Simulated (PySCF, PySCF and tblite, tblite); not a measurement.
# (CH3CH2)2CF2 (C₅H₁₀F₂): conformers and averaged spectra, part 3 of 4

PySCF and tblite. Atoms count from 0. Earlier steps stand in the parts before.

## (14) Shieldings, conformer 4: PBE0/pcSseg-1 in chloroform

The job: settings as JSON, then the geometry in Å.

```
{"job": {"xc": "PBE0", "basis": "pcSseg-1", "solvent": "chloroform", "kind": "nmr", "pop": false}, "charge": 0, "multiplicity": 1}
C      1.434617     1.210238    -0.213480
C      1.272070    -0.198082    -0.758181
C      0.237917    -1.068195    -0.068478
F      0.597054    -1.222701     1.241376
F      0.333532    -2.309734    -0.632587
C     -1.224797    -0.653753    -0.135919
C     -1.665523     0.398145     0.868744
H      0.572003     1.851530    -0.445534
H      2.322151     1.687529    -0.653215
H      1.567541     1.196145     0.878276
H      1.023567    -0.182609    -1.830884
H      2.219322    -0.752635    -0.664151
H     -1.440785    -0.339534    -1.169594
H     -1.794058    -1.581863     0.031083
H     -1.427965     0.075806     1.892501
H     -2.753077     0.549213     0.804449
H     -1.186220     1.373024     0.704745
```

The log of the run:

```text
coarse grid: 13808 points
cycle   1  E = -395.6382994892  dE =  6.094e-01  |g| = 7.245e-01  |ddm| = 3.345e+00
cycle   2  E = -395.5777080631  dE =  6.059e-02  |g| = 9.790e-01  |ddm| = 9.452e-01
cycle   3  E = -395.7330017157  dE = -1.553e-01  |g| = 6.816e-02  |ddm| = 5.514e-01
cycle   4  E = -395.7337823447  dE = -7.806e-04  |g| = 3.314e-02  |ddm| = 6.775e-02
cycle   5  E = -395.7340207386  dE = -2.384e-04  |g| = 3.726e-03  |ddm| = 2.618e-02
cycle   6  E = -395.7340234486  dE = -2.710e-06  |g| = 1.161e-03  |ddm| = 3.733e-03
final grid: 132968 points
cycle   7  E = -395.7896184601  dE = -5.131e-05  |g| = 8.990e-03  |ddm| = 2.876e-02
cycle   8  E = -395.7896085616  dE =  9.898e-06  |g| = 1.166e-02  |ddm| = 1.479e-02
cycle   9  E = -395.7896372269  dE = -2.867e-05  |g| = 9.850e-04  |ddm| = 8.015e-03
cycle  10  E = -395.7896373733  dE = -1.463e-07  |g| = 2.688e-04  |ddm| = 7.637e-04
cycle  11  E = -395.7896373850  dE = -1.174e-08  |g| = 4.872e-05  |ddm| = 1.688e-04
cycle  12  E = -395.7896373855  dE = -4.778e-10  |g| = 1.395e-05  |ddm| = 4.916e-05
converged SCF energy = -395.7896373855

GIAO shielding tensors (ppm)
atom      isotropic    diamagn.    paramagn.     s11        s22        s33       span
  0 C      174.703     248.455     -73.752    167.886    174.055    182.167     14.281
  1 C      149.231     249.476    -100.244    133.924    141.554    172.216     38.291
  2 C       57.603     243.033    -185.430     42.982     55.226     74.600     31.619
  3 F      313.715     477.574    -163.859    227.942    326.647    386.556    158.614
  4 F      276.873     474.900    -198.027    199.280    288.887    342.450    143.170
  5 C      150.651     250.084     -99.433    131.380    146.680    173.893     42.512
  6 C      174.468     247.685     -73.217    166.769    172.329    184.306     17.536
  7 H       30.061      30.800      -0.739     25.299     29.539     35.345     10.047
  8 H       30.151      27.834       2.317     25.354     27.259     37.839     12.485
  9 H       30.137      30.394      -0.257     26.004     29.370     35.037      9.033
 10 H       29.541      30.665      -1.124     25.718     28.629     34.277      8.559
 11 H       29.328      29.692      -0.364     24.682     29.028     34.274      9.592
 12 H       29.410      31.136      -1.726     25.890     28.520     33.821      7.931
 13 H       29.309      30.005      -0.697     24.354     29.283     34.288      9.934
 14 H       30.000      29.921       0.079     25.495     29.133     35.371      9.876
 15 H       30.238      27.966       2.273     25.584     27.209     37.923     12.339
 16 H       30.111      30.898      -0.788     24.605     30.377     35.350     10.744
```

Wall time 19 s (1 thread of Intel Xeon Platinum 8488C, shared host); peak memory 1.1 GiB.

This run: HOMO -8.85 eV, LUMO 1.45 eV; dipole 2.66 D.

## (15) Single-point energy, conformer 4: PBE0/def2-TZVP in chloroform

The job, as its differences from that of step 14:

```diff
@@ -1,2 +1,2 @@
-{"job": {"xc": "PBE0", "basis": "pcSseg-1", "solvent": "chloroform", "kind": "nmr", "pop": false}, "charge": 0, "multiplicity": 1}
+{"job": {"xc": "PBE0", "basis": "def2-TZVP", "solvent": "chloroform", "kind": "sp"}, "charge": 0, "multiplicity": 1}
 C      1.434617     1.210238    -0.213480
```

The log of the run:

```text
coarse grid: 13808 points
cycle   1  E = -395.8905021392  dE =  6.035e-01  |g| = 7.520e-01  |ddm| = 2.849e+00
cycle   2  E = -395.8206372348  dE =  6.986e-02  |g| = 1.034e+00  |ddm| = 1.064e+00
cycle   3  E = -395.9896155569  dE = -1.690e-01  |g| = 7.622e-02  |ddm| = 6.226e-01
cycle   4  E = -395.9905309647  dE = -9.154e-04  |g| = 3.878e-02  |ddm| = 7.842e-02
cycle   5  E = -395.9908538207  dE = -3.229e-04  |g| = 4.287e-03  |ddm| = 2.773e-02
cycle   6  E = -395.9908574562  dE = -3.635e-06  |g| = 1.237e-03  |ddm| = 4.865e-03
final grid: 132968 points
cycle   7  E = -395.9866227584  dE = -1.114e-04  |g| = 8.613e-03  |ddm| = 8.206e-02
cycle   8  E = -395.9866152998  dE =  7.459e-06  |g| = 1.056e-02  |ddm| = 1.328e-02
cycle   9  E = -395.9866394494  dE = -2.415e-05  |g| = 1.124e-03  |ddm| = 6.947e-03
cycle  10  E = -395.9866396088  dE = -1.594e-07  |g| = 4.079e-04  |ddm| = 1.174e-03
cycle  11  E = -395.9866396354  dE = -2.654e-08  |g| = 6.700e-05  |ddm| = 3.102e-04
cycle  12  E = -395.9866396363  dE = -8.907e-10  |g| = 1.731e-05  |ddm| = 7.038e-05
converged SCF energy = -395.9866396363
```

Wall time 20 s (1 thread of Intel Xeon Platinum 8488C, shared host); peak memory 1.1 GiB.

In short: HOMO -8.80 eV, LUMO 1.22 eV; dipole 2.67 D.

## (16) Couplings, conformer 1: B3LYP/pcJ-1+pcSseg-1

The job: settings as JSON, then the geometry in Å.

```
{"job": {"xc": "B3LYP", "basis": {"default": "pcSseg-1", "H": "pcJ-1", "F": "pcJ-1"}, "nuclei": ["H", "F", "P", "Si", "B"], "kind": "j"}, "charge": 0, "multiplicity": 1}
C     -2.170223     0.451297     0.233107
C     -1.306079    -0.794976     0.320171
C      0.064286    -0.654629    -0.312248
F     -0.094665    -0.382756    -1.643211
F      0.678756    -1.873542    -0.253586
C      0.983550     0.385591     0.294980
C      2.344823     0.438106    -0.378010
H     -3.185041     0.245746     0.602463
H     -2.253129     0.794976    -0.808391
H     -1.764730     1.279936     0.833536
H     -1.160640    -1.108626     1.365431
H     -1.788923    -1.637373    -0.199860
H      0.479930     1.362281     0.225477
H      1.082987     0.153360     1.367314
H      2.857318    -0.531502    -0.300720
H      2.982299     1.202458     0.088874
H      2.242483     0.681686    -1.445238
```

The log of the run:

```text
coarse grid: 13808 points
cycle   1  E = -396.0785596895  dE =  5.528e-01  |g| = 7.951e-01  |ddm| = 2.985e+00
cycle   2  E = -395.9775078868  dE =  1.011e-01  |g| = 1.156e+00  |ddm| = 1.134e+00
cycle   3  E = -396.1926571504  dE = -2.151e-01  |g| = 9.184e-02  |ddm| = 6.691e-01
cycle   4  E = -396.1940768243  dE = -1.420e-03  |g| = 4.320e-02  |ddm| = 8.880e-02
cycle   5  E = -396.1944742846  dE = -3.975e-04  |g| = 4.854e-03  |ddm| = 3.340e-02
cycle   6  E = -396.1944787325  dE = -4.448e-06  |g| = 1.643e-03  |ddm| = 5.146e-03
final grid: 132968 points
cycle   7  E = -396.2563091371  dE = -1.103e-04  |g| = 8.886e-03  |ddm| = 2.659e-02
cycle   8  E = -396.2562955627  dE =  1.357e-05  |g| = 1.265e-02  |ddm| = 1.369e-02
cycle   9  E = -396.2563236096  dE = -2.805e-05  |g| = 8.794e-04  |ddm| = 8.089e-03
cycle  10  E = -396.2563237211  dE = -1.115e-07  |g| = 3.804e-04  |ddm| = 7.518e-04
cycle  11  E = -396.2563237505  dE = -2.943e-08  |g| = 3.511e-05  |ddm| = 2.365e-04
cycle  12  E = -396.2563237508  dE = -2.499e-10  |g| = 6.280e-06  |ddm| = 4.061e-05
converged SCF energy = -396.2563237508

Indirect spin-spin couplings (Hz)
  i      j    bonds     total        FC       PSO       DSO        SD
  3 F    4 F    2    214.162    48.603    91.433    -0.212    74.337
  3 F    8 H    4      1.043     0.892    -1.015     1.334    -0.168
  3 F    9 H    4      0.275    -0.247     1.256    -0.509    -0.225
  3 F   10 H    3     31.599    33.128     0.579    -1.991    -0.117
  3 F   11 H    3      9.990    10.055     0.184     0.268    -0.517
  3 F   12 H    3      1.844     0.563     1.467     0.173    -0.360
  3 F   13 H    3     31.268    32.715     0.637    -1.980    -0.105
  3 F   14 H    4     -0.548    -0.525     0.626    -0.364    -0.285
  3 F   15 H    4      0.969     1.456     0.833    -1.171    -0.149
  3 F   16 H    4      0.794     1.240    -1.668     1.338    -0.115
  4 F    7 H    4      1.884     1.760     1.222    -1.231     0.133
  4 F    8 H    4     -2.022    -1.341     0.649    -1.232    -0.098
  4 F    9 H    4     -1.480    -0.975     0.686    -1.196     0.005
  4 F   10 H    3      1.590     1.228     0.653     0.229    -0.520
  4 F   11 H    3     12.326    13.257    -0.685     0.465    -0.710
  4 F   12 H    3     31.842    33.377     0.543    -1.981    -0.097
  4 F   13 H    3      1.396     0.235     1.461     0.078    -0.378
  4 F   14 H    4      0.865     1.306    -1.650     1.329    -0.119
  4 F   15 H    4      1.222     1.718     0.847    -1.192    -0.151
  4 F   16 H    4     -0.643    -0.586     0.581    -0.348    -0.289
  7 H    8 H    2    -15.022   -14.881     2.255    -2.396         -
  7 H    9 H    2    -15.033   -14.917     2.275    -2.392         -
  7 H   10 H    3      3.122     3.244     0.385    -0.507         -
  7 H   11 H    3      5.500     5.575     0.101    -0.176         -
  8 H    9 H    2    -13.468   -13.368     2.120    -2.220         -
  8 H   10 H    3     16.955    17.335     2.248    -2.628         -
  8 H   11 H    3      3.346     3.449     0.259    -0.362         -
  8 H   14 H    6     -0.156    -0.005     0.820    -0.972         -
  9 H   10 H    3      5.274     5.349     0.146    -0.222         -
  9 H   11 H    3     17.255    17.632     2.231    -2.608         -
  9 H   12 H    5      0.194    -0.249    -2.307     2.750         -
 10 H   11 H    2    -15.494   -15.538     1.620    -1.577         -
 10 H   13 H    4      0.741     0.499    -1.467     1.709         -
 10 H   16 H    5     -0.167     0.031     1.087    -1.285         -
 11 H   12 H    4     -0.471    -0.213     1.343    -1.602         -
 11 H   14 H    5     -0.169    -0.001     0.990    -1.158         -
 11 H   15 H    5      0.566     0.764     1.199    -1.397         -
 11 H   16 H    5     -0.266    -0.088     1.030    -1.207         -
 12 H   13 H    2    -15.631   -15.690     1.604    -1.545         -
 12 H   14 H    3     16.437    16.816     2.216    -2.595         -
 12 H   15 H    3      4.160     4.246     0.199    -0.284         -
 12 H   16 H    3      4.140     4.219     0.124    -0.202         -
 13 H   14 H    3      4.117     4.209     0.170    -0.262         -
 13 H   15 H    3      4.037     4.134     0.239    -0.336         -
 13 H   16 H    3     16.454    16.839     2.235    -2.619         -
 14 H   15 H    2    -14.234   -14.101     2.274    -2.408         -
 14 H   16 H    2    -14.221   -14.137     2.043    -2.127         -
 15 H   16 H    2    -14.383   -14.251     2.268    -2.400         -
```

Run time: 46 s. Hardware: 1 thread of Intel Xeon Platinum 8488C, shared host; peak memory 1.1 GiB.

In short: HOMO -8.81 eV, LUMO 1.03 eV; dipole 2.20 D.

## (17) Couplings, conformer 2: B3LYP/pcJ-1+pcSseg-1

The job: settings as JSON, then the geometry in Å.

```
{"job": {"xc": "B3LYP", "basis": {"default": "pcSseg-1", "H": "pcJ-1", "F": "pcJ-1"}, "nuclei": ["H", "F", "P", "Si", "B"], "kind": "j"}, "charge": 0, "multiplicity": 1}
C      1.952256    -0.203339     0.339014
C      0.937108     0.916120     0.191906
C     -0.161549     0.630248    -0.811142
F      0.399592     0.513991    -2.051561
F     -0.972570     1.728440    -0.866544
C     -1.020911    -0.594549    -0.574279
C     -1.747901    -0.595340     0.758600
H      2.379158    -0.474171    -0.638018
H      1.506172    -1.109827     0.776979
H      2.779499     0.104693     0.994516
H      0.461821     1.152670     1.156433
H      1.423901     1.841993    -0.153637
H     -1.737343    -0.623585    -1.410471
H     -0.379928    -1.483658    -0.679432
H     -2.435137    -1.450581     0.827417
H     -2.339881     0.323517     0.880051
H     -1.051285    -0.664592     1.608184
```

The log of the run:

```text
coarse grid: 13808 points
cycle   1  E = -396.0803152252  dE =  5.559e-01  |g| = 7.924e-01  |ddm| = 2.972e+00
cycle   2  E = -395.9824577771  dE =  9.786e-02  |g| = 1.146e+00  |ddm| = 1.142e+00
cycle   3  E = -396.1932090909  dE = -2.108e-01  |g| = 8.833e-02  |ddm| = 6.751e-01
cycle   4  E = -396.1944707381  dE = -1.262e-03  |g| = 4.455e-02  |ddm| = 8.842e-02
cycle   5  E = -396.1948972401  dE = -4.265e-04  |g| = 4.933e-03  |ddm| = 3.608e-02
cycle   6  E = -396.1949020288  dE = -4.789e-06  |g| = 1.758e-03  |ddm| = 6.143e-03
final grid: 132968 points
cycle   7  E = -396.2558174197  dE = -1.124e-04  |g| = 9.058e-03  |ddm| = 2.637e-02
cycle   8  E = -396.2558016778  dE =  1.574e-05  |g| = 1.317e-02  |ddm| = 1.478e-02
cycle   9  E = -396.2558325462  dE = -3.087e-05  |g| = 8.685e-04  |ddm| = 8.936e-03
cycle  10  E = -396.2558326521  dE = -1.059e-07  |g| = 3.823e-04  |ddm| = 7.321e-04
cycle  11  E = -396.2558326819  dE = -2.986e-08  |g| = 3.879e-05  |ddm| = 2.441e-04
cycle  12  E = -396.2558326822  dE = -3.173e-10  |g| = 5.965e-06  |ddm| = 4.826e-05
converged SCF energy = -396.2558326822

Indirect spin-spin couplings (Hz)
  i      j    bonds     total        FC       PSO       DSO        SD
  3 F    4 F    2    221.768    47.791    99.367    -0.276    74.886
  3 F    7 H    4      0.866     0.673    -0.899     1.254    -0.163
  3 F    8 H    4      0.252    -0.212     1.252    -0.557    -0.231
  3 F    9 H    4     -0.186    -0.003     1.026    -1.083    -0.126
  3 F   10 H    3     32.318    33.870     0.538    -1.980    -0.109
  3 F   11 H    3     11.656    11.734     0.160     0.312    -0.550
  3 F   12 H    3      9.819    10.608    -0.528     0.389    -0.650
  3 F   13 H    3      2.839     2.405     0.628     0.346    -0.541
  3 F   14 H    4      2.242     2.083     1.265    -1.245     0.139
  3 F   15 H    4     -2.051    -1.346     0.631    -1.257    -0.079
  3 F   16 H    4     -1.472    -1.100     0.807    -1.182     0.003
  4 F    7 H    4     -2.050    -1.345     0.631    -1.256    -0.080
  4 F    8 H    4     -1.464    -1.094     0.809    -1.182     0.003
  4 F    9 H    4      2.231     2.071     1.265    -1.244     0.139
  4 F   10 H    3      2.823     2.390     0.629     0.345    -0.542
  4 F   11 H    3      9.930    10.722    -0.533     0.393    -0.653
  4 F   12 H    3     11.691    11.771     0.158     0.314    -0.551
  4 F   13 H    3     32.317    33.867     0.539    -1.980    -0.110
  4 F   14 H    4     -0.193    -0.011     1.029    -1.084    -0.126
  4 F   15 H    4      0.874     0.680    -0.896     1.254    -0.164
  4 F   16 H    4      0.258    -0.207     1.254    -0.557    -0.232
  7 H    8 H    2    -13.576   -13.486     2.077    -2.167         -
  7 H    9 H    2    -14.963   -14.828     2.244    -2.379         -
  7 H   10 H    3     17.142    17.513     2.213    -2.585         -
  7 H   11 H    3      3.426     3.529     0.249    -0.352         -
  8 H    9 H    2    -14.947   -14.840     2.233    -2.341         -
  8 H   10 H    3      5.175     5.244     0.072    -0.140         -
  8 H   11 H    3     17.225    17.596     2.207    -2.578         -
  8 H   12 H    5     -0.180    -0.052     0.792    -0.920         -
  8 H   13 H    5      0.256    -0.130    -2.105     2.491         -
  8 H   16 H    6      0.252    -0.056    -1.725     2.032         -
  9 H   10 H    3      3.304     3.416     0.317    -0.430         -
  9 H   11 H    3      5.267     5.346     0.101    -0.181         -
  9 H   12 H    5     -0.341    -0.123     1.304    -1.521         -
  9 H   14 H    6     -0.157    -0.010     0.810    -0.957         -
 10 H   11 H    2    -15.808   -15.872     1.541    -1.477         -
 10 H   12 H    4     -0.557    -0.298     1.334    -1.593         -
 10 H   16 H    5      0.252    -0.136    -2.115     2.503         -
 11 H   12 H    4      1.741     2.018     1.636    -1.914         -
 11 H   13 H    4     -0.556    -0.297     1.334    -1.594         -
 11 H   14 H    5     -0.343    -0.125     1.304    -1.522         -
 11 H   16 H    5     -0.182    -0.054     0.791    -0.919         -
 12 H   13 H    2    -15.811   -15.875     1.541    -1.478         -
 12 H   14 H    3      5.244     5.324     0.105    -0.185         -
 12 H   15 H    3      3.443     3.546     0.247    -0.350         -
 12 H   16 H    3     17.219    17.590     2.209    -2.580         -
 13 H   14 H    3      3.317     3.429     0.317    -0.430         -
 13 H   15 H    3     17.139    17.511     2.214    -2.586         -
 13 H   16 H    3      5.159     5.228     0.073    -0.142         -
 14 H   15 H    2    -14.963   -14.828     2.246    -2.381         -
 14 H   16 H    2    -14.944   -14.837     2.235    -2.342         -
 15 H   16 H    2    -13.571   -13.481     2.079    -2.170         -
```

Run time: 45 s. Hardware: 1 thread of Intel Xeon Platinum 8488C, shared host; peak memory 1.1 GiB.

This run: HOMO -8.77 eV, LUMO 0.94 eV; dipole 2.28 D.

(Continued in part 4 of 4.)
